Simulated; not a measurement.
**ZnCl4: from a guess to a relaxed structure**

Method: DFT PBE, scalar-relativistic, plane waves, PAW.

## (1) The structure to begin with

The structure is cubic, space group Im-3m (No. 229). The conventional cell has a = 6.421 Å, b = 6.421 Å, c = 6.421 Å, α = 90.00°, β = 90.00°, γ = 90.00°. Zn (site symmetry m-3m) has 8 Cl at 2.78 Å as nearest neighbours. Around Cl (site symmetry -3m) lie 2 Zn at 2.78 Å.

As a file:

```xyz
5
Lattice="-3.2105 3.2105 3.2105 3.2105 -3.2105 3.2105 3.2105 3.2105 -3.2105" Properties=species:S:1:pos:R:3 pbc="T T T"
Zn    0.0000    0.0000    0.0000
Cl    1.6052    1.6052   -1.6052
Cl    1.6052   -1.6052    1.6052
Cl   -1.6052    1.6052    1.6052
Cl    1.6052    1.6052    1.6052
```

The cell is invented: species swapped into a database cell of CrGa4 (Im-3m, No. 229), with Zn on the Cr sites and Cl on the Ga sites. Its size is a rough estimate.

## (2) Probe: one point on a coarse mesh

input.yaml reads:

```yaml
crystal:
  lattice:
    - [-3.21046006, 3.21046006, 3.21046006]
    - [3.21046006, -3.21046006, 3.21046006]
    - [3.21046006, 3.21046006, -3.21046006]
  atoms:
    - { symbol: Zn, position: [0.0, 0.0, 0.0] }
    - { symbol: Cl, position: [0.0, 0.0, 0.5] }
    - { symbol: Cl, position: [0.0, 0.5, 0.0] }
    - { symbol: Cl, position: [0.5, 0.0, 0.0] }
    - { symbol: Cl, position: [0.5, 0.5, 0.5] }
basis:
  ecutwfc: 420
kpoints:
  mp_grid: { grid: [4, 4, 4] }
hamiltonian:
  xc: pbe
scf:
  occupations: { method: gaussian, width: 0.1 }
  lower_state_search: "off"
output:
  forces: true
  stress: true
  eigenvalues: true
```

Started as:

```sh
> dft run input.yaml --threads 1 --pin off --max-ram 2048MiB --backend cpu --events-out ev --progress --plain --runs-dir out
```

**Question.** How long does this run take on 1 thread of Intel Xeon Platinum 8488C (Sapphire Rapids), shared host, and how much memory does it need?

About 1.9 s, with a peak of 0.4 GiB.
